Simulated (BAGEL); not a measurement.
**CH3B2Br (SMILES BrC1BB1) at HF/STO-3G (density fitting with qzvpp-jkfit)**

Aim: the energy change on altering one bond length of CH3B2Br at HF/STO-3G (density fitting with qzvpp-jkfit), from 2 runs. 

Program for the calculation: BAGEL 1.2.2.

4 further runs of the same task are left out: 4 that didn't finish. Runs told in other sessions of the task aren't counted.

## 1. The structure to begin with

CH3B2Br: 7 atoms, total charge 0, spin state singlet. SMILES: `BrC1BB1`. Geometry: relaxed at PBE0-D4/def2-TZVP.

Bond lengths: Br1–C2 1.896 Å, C2–B3 1.445 Å, C2–B4 1.604 Å, B3–B4 1.560 Å, C2–H5 1.154 Å, B3–H6 1.178 Å, B4–H7 1.187 Å. Some angles: Br1–C2–B3 141.4°, Br1–C2–B4 157.3°, B3–C2–B4 61.3°, C2–B3–B4 64.4°, C2–B4–B3 54.3°, Br1–C2–H5 98.5°, B3–C2–H5 120.1°, B4–C2–H5 58.8°, C2–B3–H6 140.1°, B4–B3–H6 155.5°.

## 2. A single-point energy at HF/STO-3G (density fitting with qzvpp-jkfit)

input.json reads:

```json
{ "bagel": [

{
  "title": "molecule",
  "basis": "sto-3g",
  "df_basis": "qzvpp-jkfit",
  "angstrom": "true",
  "geometry": [
    { "atom": "Br", "xyz": [      -2.218900,      -1.008100,      -0.537700 ] },
    { "atom": "C", "xyz": [      -0.548400,      -0.233600,      -0.085800 ] },
    { "atom": "B", "xyz": [       0.110800,       0.489700,       0.976800 ] },
    { "atom": "B", "xyz": [       0.987200,       0.189600,      -0.278500 ] },
    { "atom": "H", "xyz": [       0.027700,      -0.495600,      -1.050400 ] },
    { "atom": "H", "xyz": [      -0.112900,       0.921700,       2.050200 ] },
    { "atom": "H", "xyz": [       1.815700,       0.068500,      -1.120300 ] }
  ]
},

{ "title": "hf" },

{ "title": "print", "file": "orbitals.molden", "orbitals": "true" }

]}
```

Started as:

```sh
BAGEL_NUM_THREADS=1 BAGEL input.json > input.out
```

The log of the run:

```text
* using 1 threads per process

  ===============================================================
  ===============================================================

  *** Geometry ***

  { "atom" : "Br", "xyz" : [     -4.193113,     -1.905033,     -1.016106 ] },
  { "atom" : "C", "xyz" : [     -1.036326,     -0.441440,     -0.162139 ] },
  { "atom" : "B", "xyz" : [      0.209382,      0.925399,      1.845884 ] },
  { "atom" : "B", "xyz" : [      1.865538,      0.358292,     -0.526289 ] },
  { "atom" : "H", "xyz" : [      0.052345,     -0.936548,     -1.984968 ] },
  { "atom" : "H", "xyz" : [     -0.213350,      1.741761,      3.874317 ] },
  { "atom" : "H", "xyz" : [      3.431176,      0.129446,     -2.117060 ] },

  Number of auxiliary basis functions:      545

  Since a DF basis is specified, we compute 2- and 3-index integrals:
    o Being stored without compression. Storage requirement is 0.006 GB

  Number of basis functions:       36
  Number of electrons      :       54

    * METHOD: MOLECULE                             0.19

  *** RHF ***

  === Nuclear Repulsion ===
   176.6546571068

      * DIIS with orbital gradients will be used.

  === RHF iteration (sto-3g) ===
      0      -2632.32981372          0.01130177           0.02
      1      -2632.40105245          0.00413429           0.02
      2      -2632.40877446          0.00162739           0.02
      3      -2632.41029601          0.00046488           0.02
      4      -2632.41045332          0.00014652           0.02
      5      -2632.41047790          0.00004493           0.03
      6      -2632.41047979          0.00001312           0.02
      7      -2632.41047994          0.00000415           0.02
      8      -2632.41047996          0.00000086           0.02
      9      -2632.41047996          0.00000039           0.02
     10      -2632.41047996          0.00000015           0.02
     11      -2632.41047996          0.00000003           0.02
     12      -2632.41047996          0.00000001           0.02
     13      -2632.41047996          0.00000000           0.02
    * SCF iteration converged.

    * Permanent dipole moment:
           (   -0.331064,     0.177058,     0.610223) a.u.

    * METHOD: HF                                   0.44

    * METHOD: PRINT                                0.00

  ===============================================================
```

Wall time 0.78 s (1 thread of Arm Neoverse V2, shared host).

## 3. The distorted shape at the same level

input.json reads:

```json
{ "bagel" : [

{
  "title" : "molecule",
  "basis" : "sto-3g",
  "df_basis" : "qzvpp-jkfit",
  "angstrom" : "true",
  "geometry" : [
    { "atom" : "Br", "xyz" : [   -2.720017,   -1.240435,   -0.673261 ] },
    { "atom" : "C", "xyz" : [   -0.548400,   -0.233600,   -0.085800 ] },
    { "atom" : "B", "xyz" : [    0.110800,    0.489700,    0.976800 ] },
    { "atom" : "B", "xyz" : [    0.987200,    0.189600,   -0.278500 ] },
    { "atom" : "H", "xyz" : [    0.027700,   -0.495600,   -1.050400 ] },
    { "atom" : "H", "xyz" : [   -0.112900,    0.921700,    2.050200 ] },
    { "atom" : "H", "xyz" : [    1.815700,    0.068500,   -1.120300 ] }
  ]
},
{ "title" : "hf" },
{ "title" : "print", "file" : "orbitals.molden", "orbitals" : "true" }

]}
```

Started as:

```sh
BAGEL_NUM_THREADS=1 BAGEL input.json > input.out
```

The log of the run:

```text
* using 1 threads per process

  ===============================================================
  ===============================================================

  *** Geometry ***

  { "atom" : "Br", "xyz" : [     -5.140087,     -2.344082,     -1.272279 ] },
  { "atom" : "C", "xyz" : [     -1.036326,     -0.441440,     -0.162139 ] },
  { "atom" : "B", "xyz" : [      0.209382,      0.925399,      1.845884 ] },
  { "atom" : "B", "xyz" : [      1.865538,      0.358292,     -0.526289 ] },
  { "atom" : "H", "xyz" : [      0.052345,     -0.936548,     -1.984968 ] },
  { "atom" : "H", "xyz" : [     -0.213350,      1.741761,      3.874317 ] },
  { "atom" : "H", "xyz" : [      3.431176,      0.129446,     -2.117060 ] },

  Number of auxiliary basis functions:      545

  Since a DF basis is specified, we compute 2- and 3-index integrals:
    o Being stored without compression. Storage requirement is 0.006 GB

  Number of basis functions:       36
  Number of electrons      :       54

    * METHOD: MOLECULE                             0.19

  *** RHF ***

  === Nuclear Repulsion ===
   152.5695241505

      * DIIS with orbital gradients will be used.

  === RHF iteration (sto-3g) ===
      0      -2632.14332561          0.01386616           0.02
      1      -2632.28962704          0.00691873           0.02
      2      -2632.31531975          0.00194814           0.02
      3      -2632.31908342          0.00067963           0.02
      4      -2632.31943221          0.00036817           0.02
      5      -2632.31954490          0.00013957           0.02
      6      -2632.31955745          0.00004302           0.02
      7      -2632.31955900          0.00001502           0.02
      8      -2632.31955926          0.00000504           0.02
      9      -2632.31955929          0.00000174           0.02
     10      -2632.31955929          0.00000071           0.02
     11      -2632.31955929          0.00000034           0.02
     12      -2632.31955929          0.00000010           0.02
     13      -2632.31955929          0.00000004           0.02
     14      -2632.31955929          0.00000001           0.02
     15      -2632.31955929          0.00000001           0.02
    * SCF iteration converged.

    * Permanent dipole moment:
           (   -0.803513,    -0.048930,     0.467417) a.u.

    * METHOD: HF                                   0.48

    * METHOD: PRINT                                0.00

  ===============================================================
```

Run time: 0.8 s. Hardware: 1 thread of Arm Neoverse V2, shared host.

## 4. Outcome

At HF/STO-3G (density fitting with qzvpp-jkfit):

| quantity | value |
| --- | --- |
| first shape: total energy | -2632.41048 Eh |
| first shape: dipole moment | 1.82 D |
| first shape: HOMO energy | -7.91 eV |
| first shape: LUMO energy | 6.85 eV |
| first shape: HOMO–LUMO gap | 14.75 eV |
| distorted shape: total energy | -2632.31956 Eh |
| distorted shape: dipole moment | 2.37 D |
| distorted shape: HOMO energy | -7.89 eV |
| distorted shape: LUMO energy | 2.71 eV |
| distorted shape: HOMO–LUMO gap | 10.60 eV |
| energy change with the Br1–C2 bond stretched from 1.896 to 2.465 Å | 2.474 eV |

In words: With the Br1–C2 bond stretched from 1.896 to 2.465 Å the energy rises by 2.47 eV (57 kcal/mol). The first shape isn't relaxed at this level, so the change isn't measured from a minimum. The minimal basis adds a large error of its own.
